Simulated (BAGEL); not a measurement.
# CH4Cl2Si (methyldichlorosilane): HF/def2-SVP (density fitting with qzvpp-jkfit)

Aim: the vertical singlet–triplet gap of CH4Cl2Si (methyldichlorosilane) at HF/def2-SVP (density fitting with qzvpp-jkfit), from 2 runs. 

The results are computed with BAGEL 1.2.2.

6 further runs of the same task are left out: 5 that didn't finish, 1 set aside as unsound or not needed. Runs told in other sessions of the task aren't counted.

## Step 1: Starting point

The species is CH4Cl2Si (8 atoms), meant as a singlet with charge 0. As SMILES, `C[SiH](Cl)Cl`. The coordinates come from a PBE0-D4/def2-TZVP relaxation.

Bond lengths: C1–Si2 1.847 Å, Si2–Cl3 2.049 Å, Si2–Cl4 2.049 Å, C1–H5 1.093 Å, C1–H6 1.093 Å, C1–H7 1.092 Å, Si2–H8 1.477 Å. Some angles: C1–Si2–Cl3 109.8°, C1–Si2–Cl4 109.8°, Cl3–Si2–Cl4 108.8°, C1–Si2–H8 113.5°, Cl3–Si2–H8 107.3°, Cl4–Si2–H8 107.4°, Si2–C1–H5 110.1°, Si2–C1–H6 110.1°, Si2–C1–H7 110.4°, H5–C1–H6 108.8°.

## Step 2: A single-point energy at HF/def2-SVP (density fitting with qzvpp-jkfit)

Input file input.json:

```json
{ "bagel": [

{
  "title": "molecule",
  "basis": "svp",
  "df_basis": "qzvpp-jkfit",
  "angstrom": true,
  "geometry": [
    { "atom": "C", "xyz": [   -0.168200,    1.000100,   -0.143000 ] },
    { "atom": "Si", "xyz": [    0.058100,   -0.802700,    0.188900 ] },
    { "atom": "Cl", "xyz": [    1.964700,   -1.153600,    0.852700 ] },
    { "atom": "Cl", "xyz": [   -0.248000,   -1.870300,   -1.533000 ] },
    { "atom": "H", "xyz": [   -1.182600,    1.191400,   -0.501000 ] },
    { "atom": "H", "xyz": [   -0.003400,    1.573900,    0.772100 ] },
    { "atom": "H", "xyz": [    0.539900,    1.340100,   -0.901100 ] },
    { "atom": "H", "xyz": [   -0.868500,   -1.335900,    1.208600 ] }
  ]
},
{
  "title": "hf"
},
{
  "title": "print",
  "file": "orbitals.molden",
  "orbitals": true
}

]}
```

Run with:

```console
$ BAGEL_NUM_THREADS=1 BAGEL input.json > input.out
```

Output:

```text
* using 1 threads per process

  ===============================================================
  ===============================================================

  *** Geometry ***

  { "atom" : "C", "xyz" : [     -0.317852,      1.889915,     -0.270231 ] },
  { "atom" : "Si", "xyz" : [      0.109793,     -1.516883,      0.356969 ] },
  { "atom" : "Cl", "xyz" : [      3.712745,     -2.179988,      1.611369 ] },
  { "atom" : "Cl", "xyz" : [     -0.468652,     -3.534355,     -2.896950 ] },
  { "atom" : "H", "xyz" : [     -2.234790,      2.251420,     -0.946753 ] },
  { "atom" : "H", "xyz" : [     -0.006425,      2.974240,      1.459058 ] },
  { "atom" : "H", "xyz" : [      1.020263,      2.532422,     -1.702832 ] },
  { "atom" : "H", "xyz" : [     -1.641227,     -2.524485,      2.283923 ] },

  Number of auxiliary basis functions:      531

  Since a DF basis is specified, we compute 2- and 3-index integrals:
    o Being stored without compression. Storage requirement is 0.033 GB

  Number of basis functions:       88
  Number of electrons      :       58

    * METHOD: MOLECULE                             0.23

  *** RHF ***

  === Nuclear Repulsion ===
   273.3797599110

      * DIIS with orbital gradients will be used.

  === RHF iteration (svp) ===
      0      -1247.73396698          0.01207574           0.10
      1      -1247.82230458          0.00507703           0.09
      2      -1247.83734935          0.00098240           0.09
      3      -1247.83816227          0.00011974           0.09
      4      -1247.83817490          0.00003995           0.09
      5      -1247.83817633          0.00000955           0.08
      6      -1247.83817643          0.00000262           0.08
      7      -1247.83817644          0.00000061           0.08
      8      -1247.83817644          0.00000021           0.08
      9      -1247.83817644          0.00000006           0.08
     10      -1247.83817644          0.00000001           0.08
     11      -1247.83817644          0.00000000           0.08
    * SCF iteration converged.

    * Permanent dipole moment:
           (    0.459801,    -0.706242,    -0.213938) a.u.

    * METHOD: HF                                   1.22

    * METHOD: PRINT                                0.01

  ===============================================================
```

Run time: 1.6 s. Hardware: 1 thread of Arm Neoverse V2, shared host.

## Step 3: The triplet at the same level

Input file job.json:

```json
{ "bagel": [

{
  "title": "molecule",
  "basis": "svp",
  "df_basis": "qzvpp-jkfit",
  "angstrom": true,
  "geometry": [
    { "atom": "C", "xyz": [   -0.168200,    1.000100,   -0.143000 ] },
    { "atom": "Si", "xyz": [    0.058100,   -0.802700,    0.188900 ] },
    { "atom": "Cl", "xyz": [    1.964700,   -1.153600,    0.852700 ] },
    { "atom": "Cl", "xyz": [   -0.248000,   -1.870300,   -1.533000 ] },
    { "atom": "H", "xyz": [   -1.182600,    1.191400,   -0.501000 ] },
    { "atom": "H", "xyz": [   -0.003400,    1.573900,    0.772100 ] },
    { "atom": "H", "xyz": [    0.539900,    1.340100,   -0.901100 ] },
    { "atom": "H", "xyz": [   -0.868500,   -1.335900,    1.208600 ] }
  ]
},
{ "title": "uhf", "nopen": 2 },
{ "title": "print", "file": "orbitals.molden", "orbitals": true }

]}
```

Run with:

```console
$ BAGEL_NUM_THREADS=1 BAGEL job.json > job.out
```

Output:

```text
* using 1 threads per process

  ===============================================================
  ===============================================================

  *** Geometry ***

  { "atom" : "C", "xyz" : [     -0.317852,      1.889915,     -0.270231 ] },
  { "atom" : "Si", "xyz" : [      0.109793,     -1.516883,      0.356969 ] },
  { "atom" : "Cl", "xyz" : [      3.712745,     -2.179988,      1.611369 ] },
  { "atom" : "Cl", "xyz" : [     -0.468652,     -3.534355,     -2.896950 ] },
  { "atom" : "H", "xyz" : [     -2.234790,      2.251420,     -0.946753 ] },
  { "atom" : "H", "xyz" : [     -0.006425,      2.974240,      1.459058 ] },
  { "atom" : "H", "xyz" : [      1.020263,      2.532422,     -1.702832 ] },
  { "atom" : "H", "xyz" : [     -1.641227,     -2.524485,      2.283923 ] },

  Number of auxiliary basis functions:      531

  Since a DF basis is specified, we compute 2- and 3-index integrals:
    o Being stored without compression. Storage requirement is 0.033 GB

  Number of basis functions:       88
  Number of electrons      :       58

    * METHOD: MOLECULE                             0.23

  *** Open-shell HF ***

  === Nuclear Repulsion ===
   273.3797599110

      * DIIS with orbital gradients will be used.

  === UHF iteration (svp) ===
      0      -1247.28696451          0.02616617           0.17
      1      -1247.41219837          0.01713263           0.17
      2      -1247.44943198          0.00772435           0.17
      3      -1247.46414869          0.00220376           0.17
      4      -1247.47173760          0.00145993           0.17
      5      -1247.47691980          0.00107190           0.16
      6      -1247.48290123          0.00065135           0.17
      7      -1247.48380486          0.00044511           0.17
      8      -1247.48552926          0.00038795           0.16
      9      -1247.48625213          0.00026802           0.16
     10      -1247.48681234          0.00019733           0.16
     11      -1247.48718241          0.00015903           0.18
     12      -1247.48759295          0.00012240           0.16
     13      -1247.48774862          0.00009791           0.16
     14      -1247.48782710          0.00009016           0.16
     15      -1247.48790312          0.00005662           0.16
     16      -1247.48791933          0.00004525           0.16
     17      -1247.48793865          0.00003753           0.16
     18      -1247.48795454          0.00003133           0.16
     19      -1247.48796901          0.00002653           0.17
     20      -1247.48799077          0.00001844           0.17
     21      -1247.48799665          0.00001307           0.17
     22      -1247.48799843          0.00000823           0.17
     23      -1247.48799901          0.00000710           0.17
     24      -1247.48799937          0.00000709           0.17
     25      -1247.48799943          0.00000713           0.17
     26      -1247.48799911          0.00000679           0.17
     27      -1247.48799877          0.00000625           0.17
     28      -1247.48799776          0.00000494           0.17
     29      -1247.48799750          0.00000333           0.17
     30      -1247.48799755          0.00000276           0.17
     31      -1247.48799757          0.00000218           0.17
     32      -1247.48799763          0.00000132           0.17
     33      -1247.48799763          0.00000109           0.17
     34      -1247.48799764          0.00000090           0.17
     35      -1247.48799764          0.00000071           0.16
     36      -1247.48799764          0.00000055           0.17
     37      -1247.48799764          0.00000047           0.17
     38      -1247.48799764          0.00000034           0.17
     39      -1247.48799764          0.00000021           0.16
     40      -1247.48799764          0.00000019           0.17
     41      -1247.48799764          0.00000017           0.16
     42      -1247.48799764          0.00000018           0.17
     43      -1247.48799764          0.00000017           0.17
     44      -1247.48799764          0.00000017           0.17
     45      -1247.48799764          0.00000017           0.17
     46      -1247.48799764          0.00000017           0.17
     47      -1247.48799764          0.00000016           0.17
     48      -1247.48799764          0.00000016           0.17
     49      -1247.48799764          0.00000017           0.16
     50      -1247.48799764          0.00000016           0.17
     51      -1247.48799764          0.00000016           0.16
     52      -1247.48799764          0.00000016           0.17
     53      -1247.48799764          0.00000016           0.17
     54      -1247.48799764          0.00000015           0.17
     55      -1247.48799764          0.00000015           0.16
     56      -1247.48799764          0.00000015           0.17
     57      -1247.48799764          0.00000015           0.17
     58      -1247.48799764          0.00000015           0.16
     59      -1247.48799764          0.00000014           0.17
     60      -1247.48799764          0.00000014           0.16
     61      -1247.48799764          0.00000014           0.17
     62      -1247.48799764          0.00000014           0.17
     63      -1247.48799764          0.00000014           0.17
     64      -1247.48799764          0.00000014           0.16
     65      -1247.48799764          0.00000013           0.16
     66      -1247.48799764          0.00000007           0.16
     67      -1247.48799764          0.00000006           0.16
     68      -1247.48799764          0.00000005           0.16
     69      -1247.48799764          0.00000005           0.17
     70      -1247.48799764          0.00000004           0.17
     71      -1247.48799764          0.00000003           0.17
     72      -1247.48799764          0.00000002           0.16
     73      -1247.48799764          0.00000002           0.16
     74      -1247.48799764          0.00000002           0.16
     75      -1247.48799764          0.00000002           0.17
     76      -1247.48799764          0.00000002           0.16
     77      -1247.48799764          0.00000002           0.16
     78      -1247.48799764          0.00000002           0.16
     79      -1247.48799764          0.00000002           0.16
     80      -1247.48799764          0.00000002           0.16
     81      -1247.48799764          0.00000002           0.16
     82      -1247.48799764          0.00000002           0.16
     83      -1247.48799764          0.00000002           0.17
     84      -1247.48799764          0.00000002           0.17
     85      -1247.48799764          0.00000002           0.16
     86      -1247.48799764          0.00000002           0.17
     87      -1247.48799764          0.00000001           0.16
     88      -1247.48799764          0.00000001           0.17
    * SCF iteration converged.

    * S^2 (UHF) is 2.0155

    * Permanent dipole moment:
           (    0.543240,    -1.521559,    -0.045757) a.u.

    * METHOD: UHF                                 14.92

    * METHOD: PRINT                                0.01

  ===============================================================
```

It took 15 s on 1 thread of Arm Neoverse V2, shared host.

## Step 4: Outcome

Level: HF/def2-SVP (density fitting with qzvpp-jkfit).

```
                                        quantity           value
                           singlet: total energy  -1247.83818 Eh
                          singlet: dipole moment          2.21 D
                            singlet: HOMO energy       -12.03 eV
                            singlet: LUMO energy         4.46 eV
                          singlet: HOMO–LUMO gap        16.48 eV
                           triplet: total energy  -1247.48800 Eh
                          triplet: dipole moment          4.11 D
                                   triplet: ⟨S²⟩           2.015
vertical energy of the triplet above the singlet        9.529 eV
```

What this shows: At this shape the triplet lies 9.53 eV (220 kcal/mol) above the singlet.
